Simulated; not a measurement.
# Mg3SiN: from a guess to a relaxed structure

Where does this trial cell of Mg3SiN go when cell and atoms are let free?

Method: DFT PBE, scalar-relativistic, plane waves, PAW.

## (1) The structure to begin with

Symmetry: Pm-3m, No. 221, cubic system. The conventional cell has a = 4.220 Å, b = 4.220 Å, c = 4.220 Å, α = 90.00°, β = 90.00°, γ = 90.00°. Around Mg (site symmetry 4/mmm) lie 2 Si at 2.11 Å and 8 Mg at 2.98 Å and 4 N at 2.98 Å. Si (site symmetry m-3m) is surrounded by 6 Mg at 2.11 Å. Around N (site symmetry m-3m) lie 12 Mg at 2.98 Å.

Coordinates:

```xyz
5
Lattice="4.2201 0.0000 0.0000 0.0000 4.2201 0.0000 0.0000 0.0000 4.2201" Properties=species:S:1:pos:R:3 pbc="T T T"
Mg    0.0000    2.1100    2.1100
Mg    2.1100    0.0000    2.1100
Mg    2.1100    2.1100    0.0000
Si    2.1100    2.1100    2.1100
N     0.0000    0.0000    0.0000
```

A structure generator made this guess: random cell by space group and Wyckoff sites (Pm-3m, No. 221). Lengths come from tabulated atomic sizes and are only a guess.

## (2) Probe: one point on a coarse mesh

Contents of input.yaml:

```yaml
crystal:
  lattice:
    - [4.22008742, 0.0, 0.0]
    - [0.0, 4.22008742, 0.0]
    - [0.0, 0.0, 4.22008742]
  atoms:
    - { symbol: Mg, position: [0.0, 0.5, 0.5] }
    - { symbol: Mg, position: [0.5, 0.0, 0.5] }
    - { symbol: Mg, position: [0.5, 0.5, 0.0] }
    - { symbol: Si, position: [0.5, 0.5, 0.5] }
    - { symbol: "N", position: [0.0, 0.0, 0.0] }
basis:
  ecutwfc: 420
kpoints:
  mp_grid: { grid: [4, 4, 4] }
hamiltonian:
  xc: pbe
scf:
  occupations: { method: gaussian, width: 0.1 }
  lower_state_search: "off"
output:
  forces: true
  stress: true
  eigenvalues: true
```

Started as:

```sh
dft run input.yaml --threads 1 --pin off --max-ram 2560MiB --backend cpu --events-out ev --progress --plain --runs-dir out
```

The log of the run (excerpt; [...] marks lines left out):

```text
[...]
SCF converged after 7 iterations
Free energy (F): -6782.646191 eV
[...]
E sigma→0 (E₀):  -6782.637545 eV
Entropy (-TS):   -0.017293 eV (-3.459 meV/atom)
Fermi energy:    7.112539 eV
[...]
--- Forces (eV/Å), atoms counted from 1 ---
  atom   1  Mg     0.00000000    -0.00000000    -0.00000000
  atom   2  Mg     0.00000000    -0.00000000     0.00000000
  atom   3  Mg     0.00000000    -0.00000000    -0.00000000
  atom   4  Si     0.00000000     0.00000000    -0.00000000
  atom   5  N     -0.00000000    -0.00000000    -0.00000000
[...]
--- Stress (GPa, compression-positive) ---
       39.622018       0.000000       0.000000
        0.000000      39.622018       0.000000
        0.000000       0.000000      39.622018
  P = ⅓ Tr σ = 39.6220 GPa (396.220 kbar)
--- Band table (eV; the first three rows and the last of 10) ---
  k-point 0: bands = ["-67.9834", "-67.9751", "-67.9751", "-34.8226", "-34.8226", "-34.8226", "-34.6991", "-34.6991", "-34.6991", "-34.6977", "-34.6977", "-34.6977", "-4.8679", "-1.8993", "4.6079", "4.6079", "4.6079", "7.6699", "7.6699", "7.6699", "9.3648", "9.3648", "9.5400", "12.8402"]
[...]
```

Run time: 1.2 s. Hardware: 1 thread of Intel Xeon Platinum 8488C (Sapphire Rapids), shared host; peak memory 0.36 GiB.

From the probe: pressure 39.6 GPa, largest force 0.00 eV/Å, gap on this mesh none (metal). A guess like this is first relaxed loosely on the coarse mesh.

## (3) Spin check on a coarse mesh

input.yaml, as its differences from that of step 2:

```diff
@@ -10,3 +10,3 @@
     - { symbol: Si, position: [0.5, 0.5, 0.5] }
-    - { symbol: "N", position: [0.0, 0.0, 0.0] }
+    - { symbol: "N", position: [0.0, 0.0, 0.0], spin: 1.0 }
 basis:
@@ -24 +24,4 @@
   eigenvalues: true
+  populations: true
+magnetization:
+  spin_polarized: true
```

Started as:

```sh
dft run input.yaml --threads 1 --pin off --max-ram 2560MiB --backend cpu --events-out ev --progress --plain --runs-dir out
```

The log of the run (excerpt; [...] marks lines left out):

```text
[...]
SCF converged after 14 iterations
Magnetization: 0.9804 μB (19.9902 up, 19.0098 down)
Absolute magnetization: 1.1670 μB (∫|ρ↑−ρ↓|, with the PAW one-centre terms)
Spin contamination: 0.0274 ħ² per cell (⟨S²⟩ above its minimum at these occupations)
Per-site moments (μB) at R_I (Å): [(0.0034219312518244424, 0.870393030375), (0.003421931251824491, 0.870393030375), (0.0034219312518246454, 0.870393030375), (0.06894279741493226, 0.870393030375), (0.8549682129748856, 1.2309216281513422)]
Free energy (F): -6782.656007 eV
[...]
E sigma→0 (E₀):  -6782.647920 eV
Entropy (-TS):   -0.016175 eV (-3.235 meV/atom)
Fermi energy:    7.325573 eV
[...]
--- Forces (eV/Å), atoms counted from 1 ---
  atom   1  Mg     0.00000000    -0.00000000    -0.00000000
  atom   2  Mg     0.00000000    -0.00000000    -0.00000000
  atom   3  Mg     0.00000000    -0.00000000     0.00000000
  atom   4  Si     0.00000000     0.00000000     0.00000000
  atom   5  N      0.00000000     0.00000000    -0.00000000
[...]
--- Stress (GPa, compression-positive) ---
       40.704372       0.000000      -0.000000
        0.000000      40.704372       0.000000
        0.000000       0.000000      40.704372
  P = ⅓ Tr σ = 40.7044 GPa (407.044 kbar)
--- Band table (eV; the first three rows and the last of 20) ---
  k-point 0 ↑: bands = ["-67.9424", "-67.9340", "-67.9340", "-34.7815", "-34.7815", "-34.7815", "-34.6578", "-34.6578", "-34.6578", "-34.6565", "-34.6565", "-34.6565", "-5.3490", "-2.0163", "4.4831", "4.4831", "4.4831", "7.2648", "7.2648", "7.2648", "9.4131", "9.4131", "9.5226", [...]
--- Löwdin populations: 5 sites ---
  site symbol       q [e]    m [muB]
     0     Mg      8.5321    -0.0169
     1     Mg      8.5321    -0.0169
     2     Mg      8.5321    -0.0169
     3     Si      6.4944     0.2051
     4      N      6.2735     0.9340
  spilling = 0.016304 (of n_electrons = 39.000000)
```

Wall time 4.8 s (1 thread of Intel Xeon Platinum 8488C (Sapphire Rapids), shared host); peak memory 0.38 GiB.

By site:

| atom | moment in the atom's sphere (μB) | Löwdin electrons |
| --- | --- | --- |
| Mg1 | 0.00 | 8.53 |
| Mg2 | 0.00 | 8.53 |
| Mg3 | 0.00 | 8.53 |
| Si4 | 0.07 | 6.49 |
| N5 | 0.85 | 6.27 |

The Löwdin counts miss 0.64 of the 39 electrons, which the atomic orbitals do not span, so they are no charges.

The same cell is solved with trial moments on N. The largest site moment that stays is 0.85 μB and the cell's total 0.98 μB. The workflow keeps spin only above 0.25 μB on a site, so spin is kept from here on.

## (4) A loose first relaxation

input.yaml, as its differences from that of step 3:

```diff
@@ -27 +27,6 @@
   spin_polarized: true
+relax:
+  adjacent_minimum: "off"
+  f_tol: 0.04
+  max_steps: 70
+  cell: { stress_tol: 0.4 }
```

Started as:

```sh
dft run input.yaml --threads 1 --pin off --max-ram 2560MiB --backend cpu --events-out ev --progress --plain --runs-dir out
```

The log of the run:

```text
Warning: RAYON_NUM_THREADS=1 ignored (pool sized by the plan → 1); use --threads N
Engine: dft, x86_64-unknown-linux-gnu
Pseudopotentials: kind: paw
Pseudopotential: Mg, paw, valence charge 10, recommended cutoff 420 eV (normal), Mg.paw
Pseudopotential: Si, paw, valence charge 4, recommended cutoff 420 eV (normal), Si.paw
Pseudopotential: N, paw, valence charge 5, recommended cutoff 420 eV (normal), N.paw
Functional definition: PBE
  parameter kappa = 0.804
  parameter beta = 0.06672455060314922
  exchange = pbe_x(kappa = kappa, mu = beta*pi^2/3)
  correlation = pbe_c(beta = beta)
Crystal: 5 atoms, lattice volume = 75.156 Å³
Basis set: ecut = 420 eV, 1419 PW (Γ), exchange–correlation on 60×60×60 points (8 copies of the dense FFT grid, shifted against one another)
Bands: 25, of which v1, the nominal top of the filled ones, is band 20 counted from 1 (19 counted from 0)
Symmetry: 48 space group operations
Space group: Pm-3m (ITA 221), of the structure as read, at distance tolerance 4.2e-5 Å
Magnetic group: BNS 221.92 (UNI 1594), of the structure as read, at distance tolerance 4.2e-5 Å
k-points: 10 of 64
Non-local potential: Mg, projectors of the file, l = 0: 3, l = 1: 2, l = 2: 1
Non-local potential: Si, projectors of the file, l = 0: 2, l = 1: 2, l = 2: 2
Non-local potential: N, projectors of the file, l = 0: 2, l = 1: 2, l = 2: 1
PAW form: soft (Blöchl's): semilocal exchange-correlation on the pseudo side does not see the compensation charge
PAW one-centre angular grid: Mg, 110 points (default); XC on 64 Gauss nodes
PAW one-centre angular grid: Si, 110 points (default); XC on 64 Gauss nodes
PAW one-centre angular grid: N, 110 points (default); XC on 64 Gauss nodes
Initial density: superposition of atomic densities (chi_scale 0.1, normalization cell, long waves kept (reshape's long-wave potential 0.05 eV rms))
Starting moments: Σ|m| = 1 μB on 1 of 5 sites
Initial wavefunctions: pseudopotential atomic-orbital guess
Functional: x = pbe(κ = 0.804, μ = 0.2195149727645171), c = pbe(β = 0.06672455060314922)
SCF iter   1: F=—  HF=-6787.563822 eV  |F-HF|=—  |Δ(HF+E_count)|=         —  Δρ=6.68e-2 (↑6.68e-2 ↓5.72e-2)  dr2=2.51e1  dr2_m=2.16e-2  M=0.996 μB ∫|m|=1.052 μB  β_m=0.30  ethr=3.10e-3  ⟨swp⟩=6.5  Hψ=2562  notcnv=0
preconditioner: auto → Resta (q_TF=auto, 2.446 Å⁻¹)  ε∞=4.9  [insulator: Δε(μ)=0.184 eV  Ē_g=8.374 eV  σ=0.100 eV  W_gap=0.80  n_scr=18 (ndim 8)  ℏωp=16.6 eV  f_vac=0.000  D(μ)=1.21/eV (n_scr^D=6)  ε∞_Penn≈4.9]
spin=Collinear: Resta preconditioning applied to the charge; magnetization (m = ρ↑ − ρ↓) channel mixes plain (no charge-response kernel on spin).
SCF iter   2: F=—  HF=-6783.713010 eV  |F-HF|=—  |Δ(HF+E_count)|=    3.85e0  Δρ=2.36e-2 (↑2.36e-2 ↓2.02e-2)  dr2=3.31e0  dr2_m=7.07e-3  M=1.000 μB ∫|m|=1.131 μB  β_m=1.00  ethr=3.10e-3  ⟨swp⟩=3.3  Hψ=994  notcnv=0  defer=20
preconditioner: auto → Kerker (q_TF=auto, 2.446 Å⁻¹)  [metal: Δε(μ)=0.120 eV  Ē_g=8.479 eV  σ=0.100 eV  W_gap=0.49  n_scr=18 (ndim 8)  ℏωp=16.6 eV  f_vac=0.000  D(μ)=1.53/eV (n_scr^D=6)]
spin=Collinear: Kerker preconditioning applied to the charge; magnetization (m = ρ↑ − ρ↓) channel mixes plain (no charge-response kernel on spin).
SCF iter   3: F=—  HF=-6783.147836 eV  |F-HF|=—  |Δ(HF+E_count)|=   5.65e-1  Δρ=1.68e-2 (↑1.68e-2 ↓1.47e-2)  dr2=1.62e0  dr2_m=1.39e-3  M=1.000 μB ∫|m|=1.182 μB  β_m=1.00  ethr=3.10e-3  ⟨swp⟩=2.3  Hψ=752  notcnv=0  defer=21
SCF iter   4: F=—  HF=-6782.658959 eV  |F-HF|=—  |Δ(HF+E_count)|=   4.89e-1  Δρ=4.89e-3 (↑4.89e-3 ↓4.86e-3)  dr2=4.18e-2  dr2_m=3.21e-3  M=0.993 μB ∫|m|=1.183 μB  β_m=0.30  ethr=3.10e-3  ⟨swp⟩=3.0  Hψ=790  notcnv=0  defer=21
SCF iter   5: F=—  HF=-6782.652481 eV  |F-HF|=—  |Δ(HF+E_count)|=   6.48e-3  Δρ=3.70e-3 (↑3.70e-3 ↓3.33e-3)  dr2=2.25e-2  dr2_m=1.70e-3  M=0.992 μB ∫|m|=1.183 μB  β_m=0.30  ethr=1.07e-4  ⟨swp⟩=1.3  Hψ=647  notcnv=0  defer=20
SCF iter   6: F=—  HF=-6782.655115 eV  |F-HF|=—  |Δ(HF+E_count)|=   2.63e-3  Δρ=1.39e-3 (↑1.20e-3 ↓1.39e-3)  dr2=7.93e-4  dr2_m=9.04e-4  M=0.991 μB ∫|m|=1.180 μB  β_m=0.30  ethr=5.76e-5  ⟨swp⟩=2.0  Hψ=600  notcnv=0  defer=21
SCF iter   7: F=—  HF=-6782.655341 eV  |F-HF|=—  |Δ(HF+E_count)|=   2.26e-4  Δρ=1.09e-3 (↑9.72e-4 ↓1.09e-3)  dr2=3.67e-4  dr2_m=5.93e-4  M=0.989 μB ∫|m|=1.179 μB  β_m=0.30  ethr=2.03e-6  ⟨swp⟩=2.4  Hψ=802  notcnv=0  defer=21
SCF iter   8: F=—  HF=-6782.655298 eV  |F-HF|=—  |Δ(HF+E_count)|=   4.30e-5  Δρ=8.23e-4 (↑8.23e-4 ↓6.91e-4)  dr2=5.77e-5  dr2_m=3.80e-4  M=0.988 μB ∫|m|=1.178 μB  β_m=0.30  ethr=9.42e-7  ⟨swp⟩=2.0  Hψ=866  notcnv=0  defer=20
Mixer restart at iter 8: flushing history
spin-set hold released at iteration 8 (site moments contracting): the magnetisation degrees of freedom join the quasi-Newton model from the next iteration; the mixer history was flushed
SCF iter   9: F=—  HF=-6782.655497 eV  |F-HF|=—  |Δ(HF+E_count)|=   2.00e-4  Δρ=6.22e-4 (↑6.22e-4 ↓6.06e-4)  dr2=1.57e-5  dr2_m=2.53e-4  M=0.987 μB ∫|m|=1.177 μB  β_m=0.65  ethr=1.48e-7  ⟨swp⟩=2.6  Hψ=790  notcnv=0  defer=21
SCF iter  10: F=—  HF=-6782.655833 eV  |F-HF|=—  |Δ(HF+E_count)|=   3.35e-4  Δρ=2.87e-4 (↑2.87e-4 ↓1.02e-4)  dr2=2.92e-5  dr2_m=2.45e-5  M=0.983 μB ∫|m|=1.172 μB  β_m=0.70  ethr=4.03e-8  ⟨swp⟩=2.9  Hψ=920  notcnv=0  defer=21
SCF iter  11: F=—  HF=-6782.656001 eV  |F-HF|=—  |Δ(HF+E_count)|=   1.69e-4  Δρ=1.21e-4 (↑6.37e-5 ↓1.21e-4)  dr2=1.17e-5  dr2_m=5.46e-6  M=0.982 μB ∫|m|=1.170 μB  β_m=0.85  ethr=4.03e-8  ⟨swp⟩=2.0  Hψ=617  notcnv=0  defer=21
SCF iter  12: F=—  HF=-6782.656006 eV  |F-HF|=—  |Δ(HF+E_count)|=   5.00e-6  Δρ=3.77e-5 (↑3.17e-5 ↓3.77e-5)  dr2=9.88e-7  dr2_m=6.68e-7  M=0.981 μB ∫|m|=1.168 μB  β_m=0.84  ethr=3.00e-8  ⟨swp⟩=2.0  Hψ=619  notcnv=0  defer=21
iter 13 did not close the SCF: its close was put off for a magnetic moment that had not settled (scf_convergence_deferred on its scf_iter line)
SCF iter  13: F=-6782.656007 eV  HF=-6782.656007 eV  |F-HF|=8.75e-9  |Δ(HF+E_count)|=   5.62e-7  Δρ=8.77e-6 (↑7.44e-6 ↓8.77e-6)  dr2=8.07e-8  dr2_m=3.76e-8  M=0.981 μB ∫|m|=1.166 μB  β_m=0.92  ethr=2.56e-10  ⟨swp⟩=9.2  Hψ=2693  notcnv=0
SCF iter  14: F=-6782.656007 eV  HF=-6782.656007 eV  |F-HF|=1.38e-9  |Δ(HF+E_count)|=   8.40e-8  Δρ=1.87e-6 (↑1.65e-6 ↓1.87e-6)  dr2=6.03e-9  dr2_m=1.22e-9  M=0.980 μB ∫|m|=1.166 μB  ethr=2.07e-10  ⟨swp⟩=2.2  Hψ=1533  notcnv=0
SCF 1 converged in 14 iterations: F = -6782.656007 eV  dr2 = 6.03e-9
relax step   1: F+E_penalty+E_count = -6782.65600683 eV  Δ(F+E_penalty+E_count) = +0.000e0 eV  max|allowed force component| = 3.753e-29 eV/Å  Δτ_max = 0.0000 Å  P = +40.704 GPa  Ω = 75.156 Å³  (14 SCF iters, dr2 threshold 1.00e-7 eV, accepted)
[... from here on, the SCF cycles and remarks between the steps are left out ...]
relax step   2: F+E_penalty+E_count = -6784.79646662 eV  Δ(F+E_penalty+E_count) = -2.140e0 eV  max|allowed force component| = 6.409e-30 eV/Å  Δτ_max = 0.0000 Å  P = +20.787 GPa  Ω = 86.692 Å³  energy of the carried Pulay correction = -9.501e-3 eV  (8 SCF iters, dr2 threshold 5.00e-7 eV, accepted)
relax step   3: F+E_penalty+E_count = -6785.87904781 eV  Δ(F+E_penalty+E_count) = -1.083e0 eV  max|allowed force component| = 1.955e-29 eV/Å  Δτ_max = 0.0000 Å  P = +7.971 GPa  Ω = 99.352 Å³  energy of the carried Pulay correction = -1.850e-2 eV  (9 SCF iters, dr2 threshold 5.00e-7 eV, accepted)
relax step   4: F+E_penalty+E_count = -6786.15659215 eV  Δ(F+E_penalty+E_count) = -2.775e-1 eV  max|allowed force component| = 2.434e-29 eV/Å  Δτ_max = 0.0000 Å  P = +1.606 GPa  Ω = 109.248 Å³  energy of the carried Pulay correction = -2.468e-2 eV  (9 SCF iters, dr2 threshold 5.00e-7 eV, accepted)
relax step   5: F+E_penalty+E_count = -6786.17018307 eV  Δ(F+E_penalty+E_count) = -1.359e-2 eV  max|allowed force component| = 2.440e-29 eV/Å  Δτ_max = 0.0000 Å  P = -0.100 GPa  Ω = 112.633 Å³  energy of the carried Pulay correction = -2.665e-2 eV  (7 SCF iters, dr2 threshold 5.00e-7 eV, accepted)
relax step   6: F+E_penalty+E_count = -6786.33886503 eV  Δ(F+E_penalty+E_count) = -1.687e-1 eV  max|allowed force component| = 1.850e-29 eV/Å  Δτ_max = 0.0000 Å  P = +1.483 GPa  Ω = 112.633 Å³  stress off target by 1.48e0 GPa  SCF on the basis re-selected at this cell (its energy is not comparable with the rows above)  (8 SCF iters)
relax step   7: F+E_penalty+E_count = -6786.35444321 eV  Δ(F+E_penalty+E_count) = -1.558e-2 eV  max|allowed force component| = 1.274e-29 eV/Å  Δτ_max = 0.0000 Å  P = +0.283 GPa  Ω = 115.852 Å³  energy of the carried Pulay correction = -1.848e-3 eV  (8 SCF iters, dr2 threshold 5.00e-7 eV, accepted)
relax step   8: F+E_penalty+E_count = -6786.35635116 eV  Δ(F+E_penalty+E_count) = -1.908e-3 eV  max|allowed force component| = 2.579e-29 eV/Å  Δτ_max = 0.0000 Å  P = +0.287 GPa  Ω = 115.852 Å³  stress off target by 2.87e-1 GPa  SCF on the basis re-selected at this cell (its energy is not comparable with the rows above)  (4 SCF iters)
basis re-selected at this cell: Δ(F+E_penalty+E_count) = -1.908e-3 eV, ΔP = +0.003 GPa vs the last step (what re-selecting the basis moved, of the pressure what is left beyond the Pulay correction that the steps carried, after the strain that the cell walked since its last selection, with what the two solves' SCF thresholds leave and, on support functions, any second-order correction that the steps lacked; it is no measure of the basis error at this ecutwfc). This SCF's stress stands 2.87e-1 GPa from its target on what of the cell is left free (relax.cell.stress_tol is 4.00e-1 GPa) and its largest allowed force component is 2.58e-29 eV/Å (relax.f_tol is 4.00e-2 eV/Å): within both
SCF converged after 4 iterations
Magnetization: 1.0000 μB (20.0000 up, 19.0000 down)
Absolute magnetization: 1.6306 μB (∫|ρ↑−ρ↓|, with the PAW one-centre terms)
Spin contamination: 0.1402 ħ² per cell (⟨S²⟩ above its minimum at these occupations)
Per-site moments (μB) at R_I (Å): [(-0.01370700960474171, 1.0054536673728993), (-0.013707009604741624, 1.0054536673728993), (-0.013707009604741619, 1.0054536673728993), (0.022917474837570187, 1.0054536673728993), (1.254976817006404, 1.4219262127365206)]
Free energy (F): -6786.356351 eV
Harris-Foulkes:  -6786.356351 eV  (|F-HF|=2.80e-9)
Internal energy: -6786.341724 eV  (E = F + TS)
E sigma→0 (E₀):  -6786.349038 eV
Entropy (-TS):   -0.014627 eV (-2.925 meV/atom)
Fermi energy:    4.153850 eV
--- Per-component energies (eV) ---
  E_band       = -1141.302897
  E_kinetic    = 384.825713
  E_local      = -5514.472038  (includes V_loc(G=0)·N_el)
  E_nonlocal   = 361.577747
  E_hartree    = 1980.495075
  E_xc         = -197.508221
  E_vxc        = -228.800775  (∫ρ·V_xc dr)
  E_paw        = -1516.645965  (= ΣΔE_a)
  E_vpaw       = -105.423057  (= ΣTr[D̂ρ^β])
  E_aug_tail   = 0.000065  (compensation charges beyond the density's cutoff)
  E_ewald      = -2284.614101
  E_smearing   = -0.014627  (= −TS)
  E_closure    = 0.000000  (closes the sum)
  Σ components = -6786.356351   (vs F -6786.356351, Δ=0.00e0)
--- Forces (eV/Å), atoms counted from 1 ---
  atom   1  Mg    -0.00000000    -0.00000000     0.00000000
  atom   2  Mg    -0.00000000     0.00000000     0.00000000
  atom   3  Mg     0.00000000     0.00000000     0.00000000
  atom   4  Si    -0.00000000     0.00000000    -0.00000000
  atom   5  N     -0.00000000    -0.00000000     0.00000000
  max |Σ_I F_I| component: 2.88e-29 eV/Å
--- Stress (GPa, compression-positive) ---
        0.286674       0.000000      -0.000000
        0.000000       0.286674       0.000000
       -0.000000       0.000000       0.286674
  P = ⅓ Tr σ = 0.2867 GPa (2.867 kbar)
--- Band table (eV; the first three rows and the last of 20) ---
  k-point 0 ↑: bands = ["-72.3800", "-72.3791", "-72.3791", "-39.1519", "-39.1519", "-39.1519", "-39.1504", "-39.1504", "-39.1504", "-39.1009", "-39.1009", "-39.1009", "-8.3653", "-4.7559", "1.4673", "1.4673", "1.4673", "3.2548", "3.2548", "3.2548", "4.4095", "4.9367", "4.9367", "8.9725", "8.9725"]
  k-point 1 ↑: bands = ["-72.3799", "-72.3792", "-72.3791", "-39.1517", "-39.1516", "-39.1516", "-39.1505", "-39.1505", "-39.1504", "-39.1013", "-39.1010", "-39.1010", "-8.3436", "-4.6574", "0.6595", "1.6709", "1.6709", "2.5397", "3.0422", "3.0422", "5.2564", "5.3668", "6.4912", "7.8889", "7.8889"]
  k-point 2 ↑: bands = ["-72.3797", "-72.3794", "-72.3791", "-39.1515", "-39.1511", "-39.1511", "-39.1509", "-39.1509", "-39.1504", "-39.1016", "-39.1011", "-39.1011", "-8.3216", "-4.5473", "0.0550", "2.0028", "2.0028", "2.1808", "2.6888", "2.6888", "5.7920", "6.1410", "7.3756", "7.3756", "7.4789"]
  k-point 9 ↓: bands = ["-72.3880", "-72.3880", "-72.3880", "-39.1677", "-39.1677", "-39.1677", "-39.1607", "-39.1607", "-39.1607", "-39.1133", "-39.0999", "-39.0999", "-6.4864", "-3.8704", "0.5353", "0.5353", "0.5353", "2.6397", "2.6397", "2.6397", "6.8694", "6.8694", "6.8694", "9.9292", "10.0515"]
--- Relaxed structure (6 steps of the walk, 6 accepted, 2 SCFs on fresh bases) ---
  F+E_penalty+E_count = -6786.35635116 eV   max|allowed force component| = 2.579e-29 eV/Å   (the final SCF, on the basis selected at the relaxed cell)
  cell:  # Å, volume = 115.8522 Å³
    - [4.874926872111026, -4.492833448390848e-33, -3.4666738998970245e-33]
    - [-1.924926855874534e-33, 4.874926872111026, 2.5679065925163143e-34]
    - [-2.4395112628904986e-33, 2.5679065925163143e-34, 4.874926872111026]
  atoms:
    - { symbol: Mg, position: [-4.052678876183937e-36, 0.5, 0.5] }
    - { symbol: Mg, position: [0.5, 1.6519717412097055e-36, 0.5] }
    - { symbol: Mg, position: [0.5, 0.5, -3.5654066357929584e-37] }
    - { symbol: Si, position: [0.5, 0.5, 0.5] }
    - { symbol: N, position: [4.74199082593764e-36, -9.032363476455613e-37, 4.7538755147361886e-37] }
--- Löwdin populations: 5 sites ---
  site symbol       q [e]    m [muB]
     0     Mg      8.6421    -0.0437
     1     Mg      8.6421    -0.0437
     2     Mg      8.6421    -0.0437
     3     Si      6.3108     0.0621
     4      N      6.0613     1.3254
  spilling = 0.017992 (of n_electrons = 39.000000)
```

Wall time 27 s (1 thread of Intel Xeon Platinum 8488C (Sapphire Rapids), shared host); peak memory 0.43 GiB.

Step by step:

| step | E - E(step 1) (eV/cell) | largest force component (eV/Å) | pressure (GPa) | volume (Å³) |
| --- | --- | --- | --- | --- |
| 1 | 0.0000 | 0.0000 | 40.70 | 75.16 |
| 2 | -2.1405 | 0.0000 | 20.79 | 86.69 |
| 3 | -3.2230 | 0.0000 | 7.97 | 99.35 |
| 4 | -3.5006 | 0.0000 | 1.61 | 109.25 |
| 5 | -3.5142 | 0.0000 | -0.10 | 112.63 |
| 6 | -3.6829 | 0.0000 | 1.48 | 112.63 |
| 7 | -3.6984 | 0.0000 | 0.28 | 115.85 |
| 8 | -3.7003 | 0.0000 | 0.29 | 115.85 |

Step 1 is the start. Steps 6, 8 each repeat the geometry before them on a plane-wave basis chosen anew, so the energy can jump there without any move.

|  | before | after | change |
| --- | --- | --- | --- |
| a (Å) | 4.220 | 4.875 | +15.5 % |
| b (Å) | 4.220 | 4.875 | +15.5 % |
| c (Å) | 4.220 | 4.875 | +15.5 % |
| volume (Å³/atom) | 15.03 | 23.17 | +54.1 % |
| shortest distance (Å) | 2.110 | 2.437 | +15.5 % |
| space group (0.01 Å) | Pm-3m | Pm-3m | same |

The run keeps the 48 symmetry operations of the start, so it could not have lowered the symmetry.

By site:

| atom | moment in the atom's sphere (μB) | Löwdin electrons |
| --- | --- | --- |
| Mg1 | -0.01 | 8.64 |
| Mg2 | -0.01 | 8.64 |
| Mg3 | -0.01 | 8.64 |
| Si4 | 0.02 | 6.31 |
| N5 | 1.25 | 6.06 |

The Löwdin counts miss 0.70 of the 39 electrons, which the atomic orbitals do not span, so they are no charges.

[end of part 1 of 2]
